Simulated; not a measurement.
**V⁴⁺ in [Ar] 4f1: an all-electron calculation**

What are the levels of the vanadium ion V4+, how large are its shells, and how does its energy divide?

Program: a radial shooting solver on a logarithmic mesh, Libxc functionals. Level of theory: non-relativistic Kohn-Sham, PW91, spin-unpolarised, spherical densities, point nucleus. These are calculated values, not measurements, unless marked.

### 1 What is computed

| Property | Result |
| --- | --- |
| element | vanadium (Z = 23) |
| charge | +4 |
| electrons | 19 |
| configuration | [Ar] 4f1 |

Outer shells as boxes (Hund's rule):

V⁴⁺
```
[Ar] core
4f [↑ ][  ][  ][  ][  ][  ][  ]
```

In the logs a row gives level, spin channel, occupation and eigenvalue; Etot, Ekin, Encl (electron-nucleus), Eh (Hartree) and Exc are energies, all in hartree; err is the last residual, it the number of iterations.

### 2 The run

The run's settings:

```text
Z 23
configuration [Ar] 4f1 4s0 3d0 4p0 5f0
relativity non-relativistic
functional pw91,pw91
spin unpolarised
nucleus point
```

Run with:

```console
> python run_ks.py task.json out
```

The same process makes all the runs of this session.

Standard output:

```text
1s      1   2.0000        -198.37542762
2s      1   2.0000         -24.57498060
2p      1   6.0000         -21.15123922
3s      1   2.0000          -4.94386171
3p      1   6.0000          -3.98216115
4f      1   1.0000          -0.70053617
4s      1   0.0000          -1.61109600
3d      1   0.0000          -2.46444588
4p      1   0.0000          -1.35195059
5f      1   0.0000          -0.41823422
Etot -938.683592593516
Ekin 937.9548371459113
Encl -2177.705566160595
Eh 344.0652420496543
Exc -42.998105628486556
err 3.3643907261479236e-09
it 14
```

It took 0.07 s on 1 thread of Arm Neoverse V2, shared host; peak memory 0.24 GiB.

Residual by iteration: 5.9e+00, 3.5e+00, 1.5e-01, 6.1e-02, 3.3e-03, 6.1e-04, 2.6e-04, 8.7e-06, 2.9e-07, 1.5e-07, 7.8e-08, 6.7e-09, 3.4e-09, 3.4e-09.

### 3 Orbitals and density

Sizes of the orbitals, from the radial functions (bohr):

```
level  occupation  energy (eV)      <r>  outermost maximum (interpolated)  90 % within  nodes
   1s           2      -5398.1  0.06706                            0.0441        0.120      0
   2s           2      -668.72   0.3109                             0.258        0.482      1
   2p           6      -575.55   0.2750                             0.209        0.451      0
   3s           2      -134.53   0.9124                             0.809         1.35      2
   3p           6      -108.36   0.9454                             0.820         1.43      1
   3d           0      -67.061    1.007                             0.784         1.62      0
   4s           0      -43.840    2.230                              2.05         3.20      3
   4p           0      -36.788    2.446                              2.25         3.53      2
   4f           1      -19.063    3.373                              3.03         4.97      0
   5f           0      -11.381    5.991                              6.34         8.59      1
```

Radial density 4πr²ρ:

```
r (bohr)  4πr²ρ (e/bohr)
 0.00287          0.7405
 0.00431           1.567
 0.00643           3.163
 0.00967           6.164
  0.0145           11.15
  0.0217           17.91
  0.0326           24.73
  0.0490           27.28
  0.0737           23.61
   0.110           20.97
   0.165           26.85
   0.249           28.46
   0.371           15.21
   0.558           8.352
   0.839           10.47
    1.26           4.751
    1.88          0.7013
    2.83          0.3513
    4.26          0.2101
    6.35         0.02436
```

Electron localisation function: r (bohr), ELF and a bar.

```
  0.00218  1.00 ##############################
  0.00328  1.00 ##############################
  0.00490  1.00 ##############################
  0.00736  1.00 ##############################
   0.0111  1.00 ##############################
   0.0167  1.00 ##############################
   0.0248  1.00 ##############################
   0.0374  0.99 ##############################
   0.0562  0.88 ##########################
   0.0838  0.41 ############
    0.126  0.32 ##########
    0.190  0.74 ######################
    0.285  0.83 #########################
    0.425  0.23 #######
    0.639  0.44 #############
    0.962  0.89 ###########################
     1.43  0.55 #################
     2.16  0.00 
     3.24  0.01 
     4.88  0.00 
     7.28  0.00
```

Radial Coulomb (F) and exchange (G) integrals, eV:

```
integral  shells  value
      F0  4f, 4f  7.279
      F2  4f, 4f  3.929
      F4  4f, 4f  2.588
      F6  4f, 4f  1.903
      F0  4f, 3p  9.232
      F2  4f, 3p  1.617
      G2  4f, 3p  0.565
      G4  4f, 3p  0.367
      F0  4f, 3s  9.242
      G3  4f, 3s  0.378
```

X-ray form factor f at sin θ/λ (1/Å): 0.05: 18.62, 0.15: 16.69, 0.25: 14.58, 0.4: 11.40, 0.6: 8.40, 1: 5.96, 1.5: 3.96.

### 4 Summary of results

| quantity | value |
| --- | --- |
| total energy | -938.68359 hartree |
| exchange-correlation share of it | 4.58 % |
| −T/E | 0.9992 |
| highest occupied level | 4f, -19.063 eV |
| most extended occupied level | 4f, <r> = 3.37 bohr |
| radius at density 0.001 e/bohr³ | 4.19 bohr |
| maxima of the radial density | 4 |

**Reading.** The radial density shows 4 maxima for 4 occupied principal shells. −T/E = 0.9992, near the virial value of 1. This is not the tabulated ground configuration, so its levels and sizes aren't those of the ground state, and no measured value stands beside it.
